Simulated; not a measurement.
# Al7BN8 (wurtzite Al7BN8): relaxing cell and atoms and relaxing the atoms, part 2 of 2

Aim: for Al7BN8 (wurtzite Al7BN8), 6 runs in a chain (relaxing cell and atoms and relaxing the atoms).

DFT LDA, scalar-relativistic, plane waves, PAW.

## Step 3: Relaxing the atoms

It takes the final geometry of step 2.

The input, input.yaml:

```yaml
crystal:
  lattice:
    - [6.0594398374, 0.0, 0.0]
    - [-3.0297199187, 5.2476288319, 0.0]
    - [0.0, 0.0, 4.8310768557]
  atoms:
    - { symbol: Al, position: [0.3282725421, 0.1717274579, 0.4973220349] }
    - { symbol: Al, position: [0.1654572899, 0.832728645, 0.0004757633] }
    - { symbol: Al, position: [0.3282725421, 0.6565450841, 0.4973220349] }
    - { symbol: Al, position: [0.667271355, 0.3345427101, 0.0004757633] }
    - { symbol: Al, position: [0.8434549159, 0.1717274579, 0.4973220349] }
    - { symbol: Al, position: [0.667271355, 0.832728645, 0.0004757633] }
    - { symbol: Al, position: [0.8333333333, 0.6666666667, 0.5018061826] }
    - { symbol: B, position: [0.1666666667, 0.3333333333, 0.0069711312] }
    - { symbol: "N", position: [0.1666666667, 0.3333333333, 0.3346488839] }
    - { symbol: "N", position: [0.3161419084, 0.1838580916, 0.8904037609] }
    - { symbol: "N", position: [0.1690039463, 0.8345019732, 0.3876419291] }
    - { symbol: "N", position: [0.3161419084, 0.6322838168, 0.8904037609] }
    - { symbol: "N", position: [0.6654980268, 0.3309960537, 0.3876419291] }
    - { symbol: "N", position: [0.8677161832, 0.1838580916, 0.8904037609] }
    - { symbol: "N", position: [0.6654980268, 0.8345019732, 0.3876419291] }
    - { symbol: "N", position: [0.8333333333, 0.6666666667, 0.8850433376] }
scf:
  occupations: { method: fixed }
output:
  forces: true
  stress: true
  eigenvalues: true
  polarization: { axes: [b3], string_points: 12 }
hamiltonian:
  xc: lda
kpoints:
  mp_grid: { grid: [4, 4, 5] }
relax:
  f_tol: 0.004
```

Launch:

```console
$ dft run input.yaml --threads 8 --pin off --max-ram 20480MiB --backend cpu --events-out ev --progress --plain --runs-dir out
```

Output, cut to the lines that bear on the results:

```text
Warning: output.stress: scf.convergence.dr2_threshold = 1.6e-8 eV (the default of a walk held to its f_tol) is looser than the 1.6e-9 eV advised for a printed stress (1e-10 eV for each atom of the cell: 16). What an SCF threshold leaves in a stress goes as its square root, and in the free [...]
Warning: RAYON_NUM_THREADS=8 ignored (pool sized by the plan → 8); use --threads N
[...]
Pseudopotentials: kind: paw
Pseudopotential: Al, paw, valence charge 3, recommended cutoff 420 eV (normal), Al.paw
Pseudopotential: B, paw, valence charge 3, recommended cutoff 420 eV (normal), B.paw
Pseudopotential: N, paw, valence charge 5, recommended cutoff 420 eV (normal), N.paw
Functional definition: SPW92
[...]
Crystal: 16 atoms, lattice volume = 153.617 Å³
Basis set: ecut = 420 eV, 2963 PW (Γ)
Bands: 48, of which v1, the nominal top of the filled ones, is band 32 counted from 1 (31 counted from 0)
Symmetry: 6 space group operations
Space group: P3m1 (ITA 156), of the structure as read, at distance tolerance 5.4e-5 Å
[...]
    - { symbol: N, position: [0.16900394633333324, 0.8345019731666665, 0.38764192909999995] }
    - { symbol: N, position: [0.31614190839999995, 0.6322838167999999, 0.8904037609] }
    - { symbol: N, position: [0.6654980268333333, 0.3309960536666667, 0.38764192909999995] }
    - { symbol: N, position: [0.8677161831999999, 0.18385809159999997, 0.8904037609] }
    - { symbol: N, position: [0.6654980268333333, 0.8345019731666665, 0.38764192909999995] }
    - { symbol: N, position: [0.8333333333333335, 0.6666666666666666, 0.8850433375999999] }
--- Formal polarisation (Berry phase): one branch of a lattice of values; only differences between neighbouring runs are physical ---
  axis  mesh            electronic          ionic      p = total  spread (rad)  least overlap  resolved gap  δp at fixed H ≤   (phases in cycles; p mod 1; gap in eV; gap and δp judge the states as solved, not the mesh's step, its correction or the SCF's stop)
  b3    4×4×12         -0.45651982    31.27565858    30.81913876      0.081310         0.9850        4.0061           3.4e-6
  quantum along a1:   0.03944509 e/Å² =    63.198000 µC/cm²
  quantum along a2:   0.03944509 e/Å² =    63.198000 µC/cm²
  quantum along a3:   0.03144882 e/Å² =    50.386571 µC/cm²
```

It took 2.9 s on 8 threads of AMD EPYC 9R45 (Zen 5), shared host; peak memory 0.88 GiB.

The steps of the relaxation:

```csv
step,energy from step 1 (eV/cell),largest force component (eV/Å)
1,0.0000,0.0012
2,0.0000,0.0013
```

Step 1 is the start.

## Step 4: Relaxing the atoms

It takes the final geometry of step 3: the cell is strained.

input.yaml, as its differences from that of step 3:

```diff
@@ -4,3 +4,3 @@
     - [-3.0297199187, 5.2476288319, 0.0]
-    - [0.0, 0.0, 4.8310768557]
+    - [0.0, 0.0, 4.85523224]
   atoms:
```

Launch:

```console
$ dft run input.yaml --threads 8 --pin off --max-ram 20480MiB --backend cpu --events-out ev --progress --plain --runs-dir out
```

Output, cut to the lines that bear on the results:

```text
Warning: output.stress: scf.convergence.dr2_threshold = 1.6e-8 eV (the default of a walk held to its f_tol) is looser than the 1.6e-9 eV advised for a printed stress (1e-10 eV for each atom of the cell: 16). What an SCF threshold leaves in a stress goes as its square root, and in the free [...]
Warning: RAYON_NUM_THREADS=8 ignored (pool sized by the plan → 8); use --threads N
[...]
[... 5 set-up lines as earlier in the session ...]
[...]
Crystal: 16 atoms, lattice volume = 154.385 Å³
Basis set: ecut = 420 eV, 2963 PW (Γ)
Bands: 48, of which v1, the nominal top of the filled ones, is band 32 counted from 1 (31 counted from 0)
[... 2 set-up lines as earlier in the session ...]
[...]
    - { symbol: N, position: [0.16888121213079968, 0.8344406060653997, 0.38714023947590925] }
    - { symbol: N, position: [0.3161970237189698, 0.6323940474379396, 0.8900089664383282] }
    - { symbol: N, position: [0.6655593939346001, 0.3311187878692002, 0.38714023947590925] }
    - { symbol: N, position: [0.8676059525620601, 0.18380297628103012, 0.8900089664383282] }
    - { symbol: N, position: [0.6655593939346, 0.8344406060653997, 0.38714023947590925] }
    - { symbol: N, position: [0.8333333333333335, 0.6666666666666666, 0.8845110679551313] }
--- Formal polarisation (Berry phase): one branch of a lattice of values; only differences between neighbouring runs are physical ---
  axis  mesh            electronic          ionic      p = total  spread (rad)  least overlap  resolved gap  δp at fixed H ≤   (phases in cycles; p mod 1; gap in eV; gap and δp judge the states as solved, not the mesh's step, its correction or the SCF's stop)
  b3    4×4×12         -0.43278831    31.26821586    30.83542755      0.076840         0.9848        4.0314           3.2e-6
  quantum along a1:   0.03924885 e/Å² =    62.883583 µC/cm²
  quantum along a2:   0.03924885 e/Å² =    62.883583 µC/cm²
  quantum along a3:   0.03144882 e/Å² =    50.386571 µC/cm²
```

Wall time 4.6 s (8 threads of AMD EPYC 9R45 (Zen 5), shared host); peak memory 0.89 GiB.

The steps of the relaxation:

| step | energy from step 1 (eV/cell) | largest force component (eV/Å) |
| --- | --- | --- |
| 1 | 0.0000 | 0.0846 |
| 2 | -0.0006 | 0.0625 |
| 3 | -0.0012 | 0.0229 |
| 4 | -0.0013 | 0.0065 |
| 5 | -0.0013 | 0.0016 |

Step 1 is the start.

## Step 5: Relaxing the atoms

It takes the final geometry of step 3: the cell is strained.

input.yaml, as its differences from that of step 4:

```diff
@@ -4,3 +4,3 @@
     - [-3.0297199187, 5.2476288319, 0.0]
-    - [0.0, 0.0, 4.85523224]
+    - [0.0, 0.0, 4.8069214714]
   atoms:
```

Launch:

```console
$ dft run input.yaml --threads 8 --pin off --max-ram 20480MiB --backend cpu --events-out ev --progress --plain --runs-dir out
```

Output, cut to the lines that bear on the results:

```text
Warning: output.stress: scf.convergence.dr2_threshold = 1.6e-8 eV (the default of a walk held to its f_tol) is looser than the 1.6e-9 eV advised for a printed stress (1e-10 eV for each atom of the cell: 16). What an SCF threshold leaves in a stress goes as its square root, and in the free [...]
Warning: RAYON_NUM_THREADS=8 ignored (pool sized by the plan → 8); use --threads N
[...]
[... 5 set-up lines as earlier in the session ...]
[...]
Crystal: 16 atoms, lattice volume = 152.849 Å³
Basis set: ecut = 420 eV, 2927 PW (Γ)
Bands: 48, of which v1, the nominal top of the filled ones, is band 32 counted from 1 (31 counted from 0)
[... 1 set-up line as earlier in the session ...]
Space group: P3m1 (ITA 156), of the structure as read, at distance tolerance 5.3e-5 Å
[...]
    - { symbol: N, position: [0.16911851651896287, 0.8345592582594814, 0.38817301432535845] }
    - { symbol: N, position: [0.31608765792435306, 0.6321753158487061, 0.8908231618203234] }
    - { symbol: N, position: [0.6654407417405185, 0.3308814834810371, 0.38817301432535845] }
    - { symbol: N, position: [0.8678246841512938, 0.18391234207564688, 0.8908231618203234] }
    - { symbol: N, position: [0.6654407417405185, 0.8345592582594814, 0.38817301432535845] }
    - { symbol: N, position: [0.8333333333333335, 0.6666666666666666, 0.8856033238272265] }
--- Formal polarisation (Berry phase): one branch of a lattice of values; only differences between neighbouring runs are physical ---
  axis  mesh            electronic          ionic      p = total  spread (rad)  least overlap  resolved gap  δp at fixed H ≤   (phases in cycles; p mod 1; gap in eV; gap and δp judge the states as solved, not the mesh's step, its correction or the SCF's stop)
  b3    4×4×12         -0.48231289    31.28359349    30.80128060      0.085789         0.9851        3.9772           3.4e-6
  quantum along a1:   0.03964331 e/Å² =    63.515578 µC/cm²
  quantum along a2:   0.03964331 e/Å² =    63.515578 µC/cm²
  quantum along a3:   0.03144882 e/Å² =    50.386571 µC/cm²
```

Run time: 4.5 s. Hardware: 8 threads of AMD EPYC 9R45 (Zen 5), shared host; peak memory 0.89 GiB.

The steps of the relaxation:

| step | E - E(step 1) (eV/cell) | largest force component (eV/Å) |
| --- | --- | --- |
| 1 | 0.0000 | 0.0922 |
| 2 | -0.0007 | 0.0678 |
| 3 | -0.0014 | 0.0228 |
| 4 | -0.0014 | 0.0052 |
| 5 | -0.0014 | 0.0010 |

Step 1 is the start.

## Step 6: Relaxing the atoms

It takes the final geometry of step 3: the cell is strained.

input.yaml, as its differences from that of step 5:

```diff
@@ -2,5 +2,5 @@
   lattice:
-    - [6.0594398374, 0.0, 0.0]
-    - [-3.0297199187, 5.2476288319, 0.0]
-    - [0.0, 0.0, 4.8069214714]
+    - [6.0897370366, 0.0, 0.0]
+    - [-3.0448685183, 5.2738669761, 0.0]
+    - [0.0, 0.0, 4.8310768557]
   atoms:
```

Launch:

```console
$ dft run input.yaml --threads 8 --pin off --max-ram 20480MiB --backend cpu --events-out ev --progress --plain --runs-dir out
```

Output, cut to the lines that bear on the results:

```text
Warning: output.stress: scf.convergence.dr2_threshold = 1.6e-8 eV (the default of a walk held to its f_tol) is looser than the 1.6e-9 eV advised for a printed stress (1e-10 eV for each atom of the cell: 16). What an SCF threshold leaves in a stress goes as its square root, and in the free [...]
Warning: RAYON_NUM_THREADS=8 ignored (pool sized by the plan → 8); use --threads N
[...]
[... 5 set-up lines as earlier in the session ...]
[...]
Crystal: 16 atoms, lattice volume = 155.157 Å³
Basis set: ecut = 420 eV, 2987 PW (Γ)
Bands: 48, of which v1, the nominal top of the filled ones, is band 32 counted from 1 (31 counted from 0)
[... 2 set-up lines as earlier in the session ...]
[...]
    - { symbol: N, position: [0.16895922699884955, 0.8344796134994248, 0.38809755816633074] }
    - { symbol: N, position: [0.3161452924359934, 0.6322905848719867, 0.8906816267868387] }
    - { symbol: N, position: [0.6655203865005752, 0.3310407730011505, 0.38809755816633074] }
    - { symbol: N, position: [0.8677094151280133, 0.1838547075640066, 0.8906816267868387] }
    - { symbol: N, position: [0.6655203865005753, 0.8344796134994248, 0.38809755816633074] }
    - { symbol: N, position: [0.8333333333333333, 0.6666666666666666, 0.8855393619115248] }
--- Formal polarisation (Berry phase): one branch of a lattice of values; only differences between neighbouring runs are physical ---
  axis  mesh            electronic          ionic      p = total  spread (rad)  least overlap  resolved gap  δp at fixed H ≤   (phases in cycles; p mod 1; gap in eV; gap and δp judge the states as solved, not the mesh's step, its correction or the SCF's stop)
  b3    4×4×12         -0.47470963    31.28191430    30.80720467      0.081429         0.9847        3.9237           3.2e-6
  quantum along a1:   0.03924885 e/Å² =    62.883583 µC/cm²
  quantum along a2:   0.03924885 e/Å² =    62.883583 µC/cm²
  quantum along a3:   0.03113668 e/Å² =    49.886460 µC/cm²
```

Wall time 4.6 s (8 threads of AMD EPYC 9R45 (Zen 5), shared host); peak memory 0.9 GiB.

The steps of the relaxation:

| step | energy from step 1 (eV/cell) | largest force component (eV/Å) |
| --- | --- | --- |
| 1 | 0.0000 | 0.0795 |
| 2 | -0.0005 | 0.0604 |
| 3 | -0.0010 | 0.0109 |
| 4 | -0.0010 | 0.0086 |
| 5 | -0.0010 | 0.0023 |

Step 1 is the start.

## Step 7: Relaxing the atoms

It takes the final geometry of step 3: the cell is strained.

input.yaml, as its differences from that of step 6:

```diff
@@ -2,4 +2,4 @@
   lattice:
-    - [6.0897370366, 0.0, 0.0]
-    - [-3.0448685183, 5.2738669761, 0.0]
+    - [6.0291426382, 0.0, 0.0]
+    - [-3.0145713191, 5.2213906877, 0.0]
     - [0.0, 0.0, 4.8310768557]
```

Launch:

```console
$ dft run input.yaml --threads 8 --pin off --max-ram 20480MiB --backend cpu --events-out ev --progress --plain --runs-dir out
```

Output, cut to the lines that bear on the results:

```text
Warning: output.stress: scf.convergence.dr2_threshold = 1.6e-8 eV (the default of a walk held to its f_tol) is looser than the 1.6e-9 eV advised for a printed stress (1e-10 eV for each atom of the cell: 16). What an SCF threshold leaves in a stress goes as its square root, and in the free [...]
Warning: RAYON_NUM_THREADS=8 ignored (pool sized by the plan → 8); use --threads N
[...]
[... 5 set-up lines as earlier in the session ...]
[...]
Crystal: 16 atoms, lattice volume = 152.085 Å³
Basis set: ecut = 420 eV, 2927 PW (Γ)
Bands: 48, of which v1, the nominal top of the filled ones, is band 32 counted from 1 (31 counted from 0)
[... 2 set-up lines as earlier in the session ...]
[...]
    - { symbol: N, position: [0.16903963656452764, 0.834519818282264, 0.387174345358913] }
    - { symbol: N, position: [0.3161442297358876, 0.6322884594717753, 0.8901080946457713] }
    - { symbol: N, position: [0.6654801817177363, 0.3309603634354724, 0.387174345358913] }
    - { symbol: N, position: [0.867711540528225, 0.18385577026411234, 0.8901080946457713] }
    - { symbol: N, position: [0.6654801817177365, 0.834519818282264, 0.387174345358913] }
    - { symbol: N, position: [0.8333333333333335, 0.6666666666666666, 0.8845323898031999] }
--- Formal polarisation (Berry phase): one branch of a lattice of values; only differences between neighbouring runs are physical ---
  axis  mesh            electronic          ionic      p = total  spread (rad)  least overlap  resolved gap  δp at fixed H ≤   (phases in cycles; p mod 1; gap in eV; gap and δp judge the states as solved, not the mesh's step, its correction or the SCF's stop)
  b3    4×4×12         -0.43751717    31.26917516    30.83165798      0.081250         0.9852        4.0902           3.3e-6
  quantum along a1:   0.03964331 e/Å² =    63.515578 µC/cm²
  quantum along a2:   0.03964331 e/Å² =    63.515578 µC/cm²
  quantum along a3:   0.03176569 e/Å² =    50.894241 µC/cm²
```

Wall time 4.6 s (8 threads of AMD EPYC 9R45 (Zen 5), shared host); peak memory 0.89 GiB.

Step by step:

| step | E - E(step 1) (eV/cell) | largest force component (eV/Å) |
| --- | --- | --- |
| 1 | 0.0000 | 0.0838 |
| 2 | -0.0006 | 0.0630 |
| 3 | -0.0011 | 0.0114 |
| 4 | -0.0011 | 0.0099 |
| 5 | -0.0011 | 0.0032 |

Step 1 is the start.

## Step 8: Summary of results

The summary covers parts 1 to 2.

```
step  volume (Å³/atom)  pressure (GPa)  energy above the lowest (meV/atom)  gap on the mesh (eV)   time
   2              9.60             0.0                                 0.0                  3.85  6.8 s
   3              9.60             0.0                                 0.0                  3.85  2.9 s
   4              9.65            -1.1                                 0.3                  3.87  4.6 s
   5              9.55             1.0                                 0.3                  3.81  4.5 s
   6              9.70            -2.3                                 0.8                  3.80  4.6 s
   7              9.51             2.3                                 0.9                  3.89  4.6 s
```

```
            quantity                                                                       value
relaxed cell, step 2  a = 6.059 Å, b = 6.059 Å, c = 4.831 Å, α = 90.00°, β = 90.00°, γ = 120.00°
```

**Reading.** The values hold for the settings typed; their convergence was not tested in this session.

The gaps are Kohn-Sham values of a semilocal functional, not quasiparticle or optical gaps. Such gaps usually fall short of the measured ones.
